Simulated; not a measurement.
# H10OSi4: levels of theory, part 3 of 3

The task, for H10OSi4: compare levels of theory; the runs are relaxing the atoms and phonons.

DFT PBE, Gaussian basis def2-SVP, and further levels as typed in the inputs. Earlier steps stand in the parts before.

## Step 6: Relaxing the atoms: B3LYP, Gaussian basis def2-TZVP

It takes the final geometry of step 2.

The input, input.yaml:

```yaml
crystal:
  periodic: [false, false, false]
  atoms:
    - { symbol: Si, position_ang: [0.10488163, 0.02219961, -0.65066987] }
    - { symbol: Si, position_ang: [1.22735506, 2.05225834, -1.07308936] }
    - { symbol: Si, position_ang: [1.55405536, -1.5817755, 0.31067121] }
    - { symbol: O, position_ang: [-1.18957231, 0.36226048, 0.37740801] }
    - { symbol: Si, position_ang: [-2.53967128, -0.34426536, 1.07597919] }
    - { symbol: H, position_ang: [-0.40990217, -0.54010979, -1.9585302] }
    - { symbol: H, position_ang: [2.3747118, 1.79637257, -2.01628628] }
    - { symbol: H, position_ang: [0.30123441, 3.06179992, -1.69777816] }
    - { symbol: H, position_ang: [1.77607411, 2.62206528, 0.20780147] }
    - { symbol: H, position_ang: [0.83094988, -2.87387527, 0.58989083] }
    - { symbol: H, position_ang: [2.68638787, -1.86161498, -0.6439738] }
    - { symbol: H, position_ang: [2.13057817, -1.06756299, 1.60319035] }
    - { symbol: H, position_ang: [-3.25989283, 0.7148715, 1.85676125] }
    - { symbol: H, position_ang: [-2.13303709, -1.46089191, 2.00168111] }
    - { symbol: H, position_ang: [-3.4541506, -0.90172889, 0.01694225] }
basis:
  gaussian: { orbitals: def2-TZVP }
hamiltonian:
  xc: b3lyp
relax:
  f_tol: 0.003
  max_steps: 100
```

Started as:

```
$ dft run input.yaml --threads 4 --pin off --max-ram 10240MiB --backend cpu --events-out ev --progress --plain --runs-dir out
```

Output:

```text
Warning: RAYON_NUM_THREADS=4 ignored (pool sized by the plan → 4); use --threads N
The last accepted step is kept in <dir> (removed where the run ends without a failure and the disk answers)
Engine: dft, x86_64-unknown-linux-gnu
Functional definition: B3LYP
  parameter a0 = 0.2
  parameter ax = 0.72
  parameter ac = 0.81
  exchange = (1 - a0 - ax)*slater_x + ax*b88_x + a0*exact_x
  correlation = (1 - ac)*vwn_rpa_c + ac*lyp_c
1635 factors; their error is unknown
mean field evaluation 1: about -33721.0932 eV, gradient 5.7e1 eV
mean field evaluation 2: about -33702.5627 eV, gradient 1.1e2 eV
mean field evaluation 4: about -33726.6426 eV, gradient 3.1e0 eV
mean field evaluation 8: about -33726.6689 eV, gradient 3.6e-2 eV
mean field evaluation 16: about -33726.7746 eV, gradient 1.8e-5 eV
mean field -33726.77462775 eV, -1239.4361067410 hartree, gradient 1.8e-5 eV, S^2 0.000000; 0 other end points of the search recorded, 0 dependent functions left out
the calculation of the forces begins
reference -33726.77500700 eV, -1239.4361206780 hartree; 37, 37 occupied and 202, 202 virtual orbitals, 1635 factors
relax step   1: F+E_penalty+E_count = -33726.77462775 eV  Δ(F+E_penalty+E_count) = +0.000e0 eV  max|allowed force component| = 6.467e-1 eV/Å  Δτ_max = 0.0000 Å  (27 SCF iters, accepted)
these checks for a lower state are left out or cut short: starts, cluster_reference, orbital_swaps, neighbouring_geometries, increment
1635 factors; their error is unknown
mean field -33726.83902845 eV, -1239.4384734231 hartree, gradient 1.0e-5 eV, S^2 0.000000; 0 other end points of the search recorded, 0 dependent functions left out
the calculation of the forces begins
reference -33726.83940560 eV, -1239.4384872828 hartree; 37, 37 occupied and 202, 202 virtual orbitals, 1635 factors
relax step   2: F+E_penalty+E_count = -33726.83902845 eV  Δ(F+E_penalty+E_count) = -6.440e-2 eV  max|allowed force component| = 4.544e-1 eV/Å  Δτ_max = 0.0363 Å  (29 SCF iters, accepted)
these checks for a lower state are left out or cut short: starts, cluster_reference, orbital_swaps, neighbouring_geometries, increment
1635 factors; their error is unknown
mean field -33726.85097488 eV, -1239.4389124462 hartree, gradient 1.0e-5 eV, S^2 0.000000; 0 other end points of the search recorded, 0 dependent functions left out
the calculation of the forces begins
reference -33726.85135104 eV, -1239.4389262699 hartree; 37, 37 occupied and 202, 202 virtual orbitals, 1635 factors
relax step   3: F+E_penalty+E_count = -33726.85097488 eV  Δ(F+E_penalty+E_count) = -1.195e-2 eV  max|allowed force component| = 1.155e-1 eV/Å  Δτ_max = 0.0352 Å  (29 SCF iters, accepted)
[... from here on, the SCF cycles and remarks between the steps are left out ...]
relax step   4: F+E_penalty+E_count = -33726.85481351 eV  Δ(F+E_penalty+E_count) = -3.839e-3 eV  max|allowed force component| = 5.421e-2 eV/Å  Δτ_max = 0.0353 Å  (29 SCF iters, accepted)
relax step   5: F+E_penalty+E_count = -33726.85805064 eV  Δ(F+E_penalty+E_count) = -3.237e-3 eV  max|allowed force component| = 5.891e-2 eV/Å  Δτ_max = 0.0918 Å  (29 SCF iters, accepted)
relax step   6: F+E_penalty+E_count = -33726.85863996 eV  Δ(F+E_penalty+E_count) = -5.893e-4 eV  max|allowed force component| = 6.433e-2 eV/Å  Δτ_max = 0.0422 Å  (28 SCF iters, accepted)
relax step   7: F+E_penalty+E_count = -33726.85981265 eV  Δ(F+E_penalty+E_count) = -1.173e-3 eV  max|allowed force component| = 1.580e-2 eV/Å  Δτ_max = 0.0406 Å  (29 SCF iters, accepted)
relax step   8: F+E_penalty+E_count = -33726.86007829 eV  Δ(F+E_penalty+E_count) = -2.656e-4 eV  max|allowed force component| = 7.426e-3 eV/Å  Δτ_max = 0.0247 Å  (29 SCF iters, accepted)
relax step   9: F+E_penalty+E_count = -33726.85993872 eV  Δ(F+E_penalty+E_count) = +1.396e-4 eV  max|allowed force component| = 1.690e-1 eV/Å  Δτ_max = 0.1333 Å  (29 SCF iters, rejected (line search))
relax step  10: F+E_penalty+E_count = -33726.86049494 eV  Δ(F+E_penalty+E_count) = -4.166e-4 eV  max|allowed force component| = 4.296e-2 eV/Å  Δτ_max = 0.0648 Å  (29 SCF iters, accepted)
relax step  11: F+E_penalty+E_count = -33726.85989916 eV  Δ(F+E_penalty+E_count) = +5.958e-4 eV  max|allowed force component| = 1.202e-1 eV/Å  Δτ_max = 0.0766 Å  (29 SCF iters, rejected (line search))
relax step  12: F+E_penalty+E_count = -33726.86070328 eV  Δ(F+E_penalty+E_count) = -2.083e-4 eV  max|allowed force component| = 5.500e-2 eV/Å  Δτ_max = 0.0380 Å  (29 SCF iters, accepted)
relax step  13: F+E_penalty+E_count = -33726.86079513 eV  Δ(F+E_penalty+E_count) = -9.185e-5 eV  max|allowed force component| = 5.717e-2 eV/Å  Δτ_max = 0.0252 Å  (29 SCF iters, accepted)
relax step  14: F+E_penalty+E_count = -33726.86083561 eV  Δ(F+E_penalty+E_count) = -4.048e-5 eV  max|allowed force component| = 8.023e-2 eV/Å  Δτ_max = 0.0397 Å  (29 SCF iters, accepted)
relax step  15: F+E_penalty+E_count = -33726.86099635 eV  Δ(F+E_penalty+E_count) = -1.607e-4 eV  max|allowed force component| = 6.272e-2 eV/Å  Δτ_max = 0.0101 Å  (29 SCF iters, accepted)
relax step  16: F+E_penalty+E_count = -33726.86111269 eV  Δ(F+E_penalty+E_count) = -1.163e-4 eV  max|allowed force component| = 4.601e-2 eV/Å  Δτ_max = 0.0060 Å  (23 SCF iters, accepted)
relax step  17: F+E_penalty+E_count = -33726.86128394 eV  Δ(F+E_penalty+E_count) = -1.713e-4 eV  max|allowed force component| = 1.326e-2 eV/Å  Δτ_max = 0.0121 Å  (29 SCF iters, accepted)
relax step  18: F+E_penalty+E_count = -33726.86136503 eV  Δ(F+E_penalty+E_count) = -8.109e-5 eV  max|allowed force component| = 1.731e-2 eV/Å  Δτ_max = 0.0209 Å  (29 SCF iters, accepted)
relax step  19: F+E_penalty+E_count = -33726.85998824 eV  Δ(F+E_penalty+E_count) = +1.377e-3 eV  max|allowed force component| = 1.758e-1 eV/Å  Δτ_max = 0.1638 Å  (29 SCF iters, rejected (line search))
relax step  20: F+E_penalty+E_count = -33726.86139848 eV  Δ(F+E_penalty+E_count) = -3.345e-5 eV  max|allowed force component| = 6.643e-2 eV/Å  Δτ_max = 0.0803 Å  (29 SCF iters, accepted)
relax step  21: F+E_penalty+E_count = -33726.86151476 eV  Δ(F+E_penalty+E_count) = -1.163e-4 eV  max|allowed force component| = 2.045e-2 eV/Å  Δτ_max = 0.0093 Å  (30 SCF iters, accepted)
relax step  22: F+E_penalty+E_count = -33726.86122196 eV  Δ(F+E_penalty+E_count) = +2.928e-4 eV  max|allowed force component| = 2.560e-2 eV/Å  Δτ_max = 0.0349 Å  (29 SCF iters, rejected (line search))
relax step  23: F+E_penalty+E_count = -33726.86154188 eV  Δ(F+E_penalty+E_count) = -2.712e-5 eV  max|allowed force component| = 1.174e-2 eV/Å  Δτ_max = 0.0168 Å  (29 SCF iters, accepted)
relax step  24: F+E_penalty+E_count = -33726.86156373 eV  Δ(F+E_penalty+E_count) = -2.185e-5 eV  max|allowed force component| = 1.778e-2 eV/Å  Δτ_max = 0.0100 Å  (30 SCF iters, accepted)
relax step  25: F+E_penalty+E_count = -33726.86157871 eV  Δ(F+E_penalty+E_count) = -1.498e-5 eV  max|allowed force component| = 1.099e-2 eV/Å  Δτ_max = 0.0032 Å  (23 SCF iters, accepted)
relax step  26: F+E_penalty+E_count = -33726.86160061 eV  Δ(F+E_penalty+E_count) = -2.190e-5 eV  max|allowed force component| = 5.416e-4 eV/Å  Δτ_max = 0.0050 Å  (23 SCF iters, accepted)
relax step  27: F+E_penalty+E_count = -33726.86162354 eV  Δ(F+E_penalty+E_count) = -2.293e-5 eV  max|allowed force component| = 5.891e-3 eV/Å  Δτ_max = 0.0245 Å  (28 SCF iters, accepted)
relax step  28: F+E_penalty+E_count = -33726.86160183 eV  Δ(F+E_penalty+E_count) = +2.171e-5 eV  max|allowed force component| = 2.832e-2 eV/Å  Δτ_max = 0.0430 Å  (29 SCF iters, rejected (line search))
relax step  29: F+E_penalty+E_count = -33726.86163444 eV  Δ(F+E_penalty+E_count) = -1.090e-5 eV  max|allowed force component| = 9.149e-3 eV/Å  Δτ_max = 0.0121 Å  (29 SCF iters, accepted)
relax step  30: F+E_penalty+E_count = -33726.86163095 eV  Δ(F+E_penalty+E_count) = +3.492e-6 eV  max|allowed force component| = 1.820e-2 eV/Å  Δτ_max = 0.0199 Å  (29 SCF iters, rejected (line search))
relax step  31: F+E_penalty+E_count = -33726.86164013 eV  Δ(F+E_penalty+E_count) = -5.686e-6 eV  max|allowed force component| = 8.555e-3 eV/Å  Δτ_max = 0.0097 Å  (30 SCF iters, accepted)
relax step  32: F+E_penalty+E_count = -33726.86163689 eV  Δ(F+E_penalty+E_count) = +3.233e-6 eV  max|allowed force component| = 9.797e-3 eV/Å  Δτ_max = 0.0225 Å  (29 SCF iters, rejected (line search))
relax step  33: F+E_penalty+E_count = -33726.86164415 eV  Δ(F+E_penalty+E_count) = -4.024e-6 eV  max|allowed force component| = 4.775e-3 eV/Å  Δτ_max = 0.0070 Å  (24 SCF iters, accepted)
relax step  34: F+E_penalty+E_count = -33726.86164527 eV  Δ(F+E_penalty+E_count) = -1.118e-6 eV  max|allowed force component| = 3.839e-3 eV/Å  Δτ_max = 0.0045 Å  (23 SCF iters, accepted)
relax step  35: F+E_penalty+E_count = -33726.86164684 eV  Δ(F+E_penalty+E_count) = -1.568e-6 eV  max|allowed force component| = 2.324e-3 eV/Å  Δτ_max = 0.0058 Å  (23 SCF iters, accepted)
relax step  36: F+E_penalty+E_count = -33726.86164990 eV  Δ(F+E_penalty+E_count) = -3.064e-6 eV  max|allowed force component| = 2.390e-3 eV/Å  Δτ_max = 0.0088 Å  (30 SCF iters, accepted)
relax step  37: F+E_penalty+E_count = -33726.86165323 eV  Δ(F+E_penalty+E_count) = -3.332e-6 eV  max|allowed force component| = 6.059e-3 eV/Å  Δτ_max = 0.0087 Å  (30 SCF iters, accepted)
relax step  38: F+E_penalty+E_count = -33726.86165650 eV  Δ(F+E_penalty+E_count) = -3.273e-6 eV  max|allowed force component| = 8.321e-3 eV/Å  Δτ_max = 0.0079 Å  (24 SCF iters, accepted)
relax step  39: F+E_penalty+E_count = -33726.86166046 eV  Δ(F+E_penalty+E_count) = -3.954e-6 eV  max|allowed force component| = 6.804e-3 eV/Å  Δτ_max = 0.0135 Å  (29 SCF iters, accepted)
relax step  40: F+E_penalty+E_count = -33726.86166110 eV  Δ(F+E_penalty+E_count) = -6.375e-7 eV  max|allowed force component| = 5.312e-3 eV/Å  Δτ_max = 0.0181 Å  (29 SCF iters, accepted)
relax step  41: F+E_penalty+E_count = -33726.86166184 eV  Δ(F+E_penalty+E_count) = -7.435e-7 eV  max|allowed force component| = 5.981e-3 eV/Å  Δτ_max = 0.0027 Å  (20 SCF iters, accepted)
relax step  42: F+E_penalty+E_count = -33726.86166637 eV  Δ(F+E_penalty+E_count) = -4.530e-6 eV  max|allowed force component| = 3.594e-3 eV/Å  Δτ_max = 0.0026 Å  (23 SCF iters, accepted)
these checks for a lower state are left out or cut short: starts, cluster_reference, orbital_swaps, neighbouring_geometries, increment
1635 factors; their error is unknown
mean field -33726.86166766 eV, -1239.4393053987 hartree, gradient 3.1e-5 eV, S^2 0.000000; 0 other end points of the search recorded, 0 dependent functions left out
the calculation of the forces begins
reference -33726.86204864 eV, -1239.4393193992 hartree; 37, 37 occupied and 202, 202 virtual orbitals, 1635 factors
relax step  43: F+E_penalty+E_count = -33726.86166766 eV  Δ(F+E_penalty+E_count) = -1.294e-6 eV  max|allowed force component| = 2.068e-3 eV/Å  Δτ_max = 0.0010 Å  (19 SCF iters, accepted)
1635 factors; their error is unknown
mean field -33726.86166766 eV, -1239.4393053987 hartree, gradient 3.1e-5 eV, S^2 0.000000; 1 other end points of the search recorded, 0 dependent functions left out
the calculation of the forces begins
reference -33726.86204864 eV, -1239.4393193992 hartree; 37, 37 occupied and 202, 202 virtual orbitals, 1635 factors
Total energy: -33726.86204864 eV, -1239.4393193992 hartree
Atom 0 at     0.162396    -0.128915    -0.541765 Å, force    -0.001459     0.002068     0.001166 eV/Å
Atom 1 at     1.081478     1.997829    -0.979875 Å, force    -0.000156    -0.000412     0.000209 eV/Å
Atom 2 at     1.779634    -1.654609     0.245083 Å, force    -0.000564    -0.000752     0.000135 eV/Å
Atom 3 at    -1.055440     0.014191     0.562247 Å, force    -0.000228    -0.001198    -0.001487 eV/Å
Atom 4 at    -2.611344    -0.198596     1.028036 Å, force     0.001484     0.000534     0.000686 eV/Å
Atom 5 at    -0.393927    -0.664176    -1.817793 Å, force     0.000116    -0.000412     0.000301 eV/Å
Atom 6 at     2.141936     1.871715    -2.011742 Å, force     0.000330     0.000208    -0.000036 eV/Å
Atom 7 at     0.040493     2.930289    -1.480605 Å, force     0.000084     0.000082    -0.000094 eV/Å
Atom 8 at     1.683717     2.577636     0.245987 Å, force     0.000018     0.000072    -0.000066 eV/Å
Atom 9 at     1.171076    -2.983887     0.503482 Å, force     0.000390    -0.000275     0.000137 eV/Å
Atom 10 at     2.845784    -1.811611    -0.776669 Å, force    -0.000466     0.000407    -0.000054 eV/Å
Atom 11 at     2.399987    -1.168219     1.502176 Å, force    -0.000037    -0.000009    -0.000076 eV/Å
Atom 12 at    -3.140230     1.083510     1.544275 Å, force     0.000297    -0.000848    -0.000619 eV/Å
Atom 13 at    -2.670797    -1.219910     2.098353 Å, force     0.000045     0.000585    -0.000440 eV/Å
Atom 14 at    -3.434762    -0.645244    -0.121192 Å, force     0.000146    -0.000051     0.000239 eV/Å
Dipole moment:    -0.057685    -0.024392    -0.029000 e Å
```

Run time: 3 min. Hardware: 4 threads of AMD EPYC 7R43 (Zen 3), shared host; peak memory 0.86 GiB.

The steps of the relaxation:

| step | energy from step 1 (eV) | largest force component (eV/Å) |
| --- | --- | --- |
| 1 | 0.0000 | 0.6467 |
| 2 | -0.0644 | 0.4544 |
| 3 | -0.0763 | 0.1155 |
| 4 | -0.0802 | 0.0542 |
| 5 | -0.0834 | 0.0589 |
| 6 | -0.0840 | 0.0643 |
| 7 | -0.0852 | 0.0158 |
| 8 | -0.0854 | 0.0074 |
| 9 | -0.0853 | 0.1690 |
| 10 | -0.0859 | 0.0430 |
| 11 | -0.0853 | 0.1202 |
| 12 | -0.0861 | 0.0550 |
| 13 | -0.0862 | 0.0572 |
| 14 | -0.0862 | 0.0802 |
| 15 | -0.0864 | 0.0627 |
| 16 | -0.0865 | 0.0460 |
| 17 | -0.0867 | 0.0133 |
| 18 | -0.0867 | 0.0173 |
| 19 | -0.0854 | 0.1758 |
| 20 | -0.0868 | 0.0664 |
| 21 | -0.0869 | 0.0204 |
| 22 | -0.0866 | 0.0256 |
| 23 | -0.0869 | 0.0117 |
| 24 | -0.0869 | 0.0178 |
| 25 | -0.0870 | 0.0110 |
| 26 | -0.0870 | 0.0005 |
| 27 | -0.0870 | 0.0059 |
| 28 | -0.0870 | 0.0283 |
| 29 | -0.0870 | 0.0091 |
| 30 | -0.0870 | 0.0182 |
| 31 | -0.0870 | 0.0086 |
| 32 | -0.0870 | 0.0098 |
| 33 | -0.0870 | 0.0048 |
| 34 | -0.0870 | 0.0038 |
| 35 | -0.0870 | 0.0023 |
| 36 | -0.0870 | 0.0024 |
| 37 | -0.0870 | 0.0061 |
| 38 | -0.0870 | 0.0083 |
| 39 | -0.0870 | 0.0068 |
| 40 | -0.0870 | 0.0053 |
| 41 | -0.0870 | 0.0060 |
| 42 | -0.0870 | 0.0036 |
| 43 | -0.0870 | 0.0021 |

Step 1 is the start. Steps 9, 11, 19, 22, 28, 30, 32 were tried and not accepted.

Before: Bond lengths: Si1–Si2 2.358 Å, Si1–Si3 2.366 Å, Si1–O4 1.688 Å, O4–Si5 1.676 Å, Si1–H6 1.514 Å, Si2–H7 1.507 Å, Si2–H8 1.506 Å, Si2–H9 1.505 Å, Si3–H10 1.507 Å, Si3–H11 1.507 Å, Si3–H12 1.506 Å, Si5–H13 1.500 Å, Si5–H14 1.506 Å, Si5–H15 1.506 Å. Angles (14 of 25 angles, heavy atoms first): Si2–Si1–Si3 111.4°, Si2–Si1–O4 107.5°, Si3–Si1–O4 111.0°, Si1–O4–Si5 141.9°, Si1–Si2–H7 109.2°, Si1–Si2–H8 111.0°, Si1–Si2–H9 110.3°, Si2–Si1–H6 109.1°, Si3–Si1–H6 107.9°, O4–Si1–H6 109.9°, Si1–Si3–H10 111.3°, Si1–Si3–H11 109.2°, Si1–Si3–H12 110.6°, O4–Si5–H13 107.8°.

After: Bond lengths: Si1–Si2 2.358 Å, Si1–Si3 2.358 Å, Si1–O4 1.650 Å, O4–Si5 1.638 Å, Si1–H6 1.491 Å, Si2–H7 1.485 Å, Si2–H8 1.485 Å, Si2–H9 1.484 Å, Si3–H10 1.485 Å, Si3–H11 1.485 Å, Si3–H12 1.484 Å, Si5–H13 1.480 Å, Si5–H14 1.481 Å, Si5–H15 1.483 Å. Angles (14 of 25 angles, heavy atoms first): Si2–Si1–Si3 112.2°, Si2–Si1–O4 109.5°, Si3–Si1–O4 109.8°, Si1–O4–Si5 151.7°, Si1–Si2–H7 109.3°, Si1–Si2–H8 110.8°, Si1–Si2–H9 110.9°, Si2–Si1–H6 108.1°, Si3–Si1–H6 108.0°, O4–Si1–H6 109.2°, Si1–Si3–H10 110.9°, Si1–Si3–H11 109.3°, Si1–Si3–H12 110.9°, O4–Si5–H13 109.0°.

## Step 7: Phonons

It takes the final geometry of step 6.

The input, input.yaml:

```yaml
crystal:
  periodic: [false, false, false]
  atoms:
    - { symbol: Si, position_ang: [0.16239605, -0.12891502, -0.54176481] }
    - { symbol: Si, position_ang: [1.08147792, 1.99782942, -0.97987545] }
    - { symbol: Si, position_ang: [1.77963395, -1.65460879, 0.24508296] }
    - { symbol: O, position_ang: [-1.05543998, 0.01419077, 0.56224699] }
    - { symbol: Si, position_ang: [-2.61134406, -0.19859649, 1.02803555] }
    - { symbol: H, position_ang: [-0.39392671, -0.66417621, -1.8177928] }
    - { symbol: H, position_ang: [2.14193628, 1.87171513, -2.01174191] }
    - { symbol: H, position_ang: [0.04049326, 2.93028926, -1.48060536] }
    - { symbol: H, position_ang: [1.6837172, 2.57763611, 0.24598692] }
    - { symbol: H, position_ang: [1.17107644, -2.98388686, 0.50348209] }
    - { symbol: H, position_ang: [2.8457838, -1.81161058, -0.77666866] }
    - { symbol: H, position_ang: [2.39998729, -1.16821946, 1.50217639] }
    - { symbol: H, position_ang: [-3.14022988, 1.08351022, 1.54427485] }
    - { symbol: H, position_ang: [-2.67079726, -1.21991024, 2.09835325] }
    - { symbol: H, position_ang: [-3.43476232, -0.64524426, -0.12119201] }
basis:
  gaussian: { orbitals: def2-TZVP }
hamiltonian:
  xc: b3lyp
phonons:
  displaced_sites: [0, 1, 2, 3, 5]
```

Started as:

```
$ dft run input.yaml --threads 4 --pin off --max-ram 10240MiB --backend cpu --events-out ev --progress --plain --runs-dir out
```

Output (excerpt; [...] marks lines left out):

```text
Warning: RAYON_NUM_THREADS=4 ignored (pool sized by the plan → 4); use --threads N
[...]
Functional definition: B3LYP
[...]
1635 factors; their error is unknown
[...]
mean field -33726.86170756 eV, -1239.4393068648 hartree, gradient 5.3e-5 eV, S^2 0.000000; 0 other end points of the search recorded, 0 dependent functions left out
[...]
reference -33726.86208737 eV, -1239.4393208228 hartree; 37, 37 occupied and 202, 202 virtual orbitals, 1635 factors
[...]
Atom 12 at    -3.140230     1.083510     1.544275 Å, force     0.000290    -0.000841    -0.000652 eV/Å
Atom 13 at    -2.670797    -1.219910     2.098353 Å, force     0.000028     0.000607    -0.000418 eV/Å
Atom 14 at    -3.434762    -0.645244    -0.121192 Å, force     0.000094    -0.000103     0.000234 eV/Å
Dipole moment:    -0.057675    -0.024382    -0.028993 e Å
Vibrations: 178.17 204.63 260.04 276.50 438.18 489.94 501.66 502.23 528.08 533.63 538.59 724.31 817.65 1042.16 2163.90 cm⁻¹, zero-point energy 0.570307 eV
```

Wall time 94 s (4 threads of AMD EPYC 7R43 (Zen 3), shared host); peak memory 0.86 GiB.

## Step 8: Results

What follows sums up all 3 parts.

| step | level | energy above the lowest (eV) | charge | 2S+1 typed | ⟨S²⟩ | dipole (D) | time |
| --- | --- | --- | --- | --- | --- | --- | --- |
| 2 | PBE, Gaussian basis def2-SVP | 0.000 | 0 | 1 | 0.00 | 0.41 | 37 s |
| 3 | PBE, Gaussian basis def2-SVP | 0.000 | 0 | 1 | 0.00 | 0.41 | 24 s |
| 4 | PBE, Gaussian basis def2-TZVP | 0.000 | 0 | 1 | 0.00 | 0.32 | 49 s |
| 5 | PBE, Gaussian basis def2-TZVP | 0.000 | 0 | 1 | 0.00 | 0.32 | 45 s |
| 6 | B3LYP, Gaussian basis def2-TZVP | 0.000 | 0 | 1 | 0.00 | 0.33 | 3 min |
| 7 | B3LYP, Gaussian basis def2-TZVP | 0.000 | 0 | 1 | 0.00 | 0.33 | 94 s |

Energies compare only among runs of one formula, size, charge, level and basis; each such set counts from its lowest member.

The rows set the runs side by side; convergence of the settings was not tested in this session.
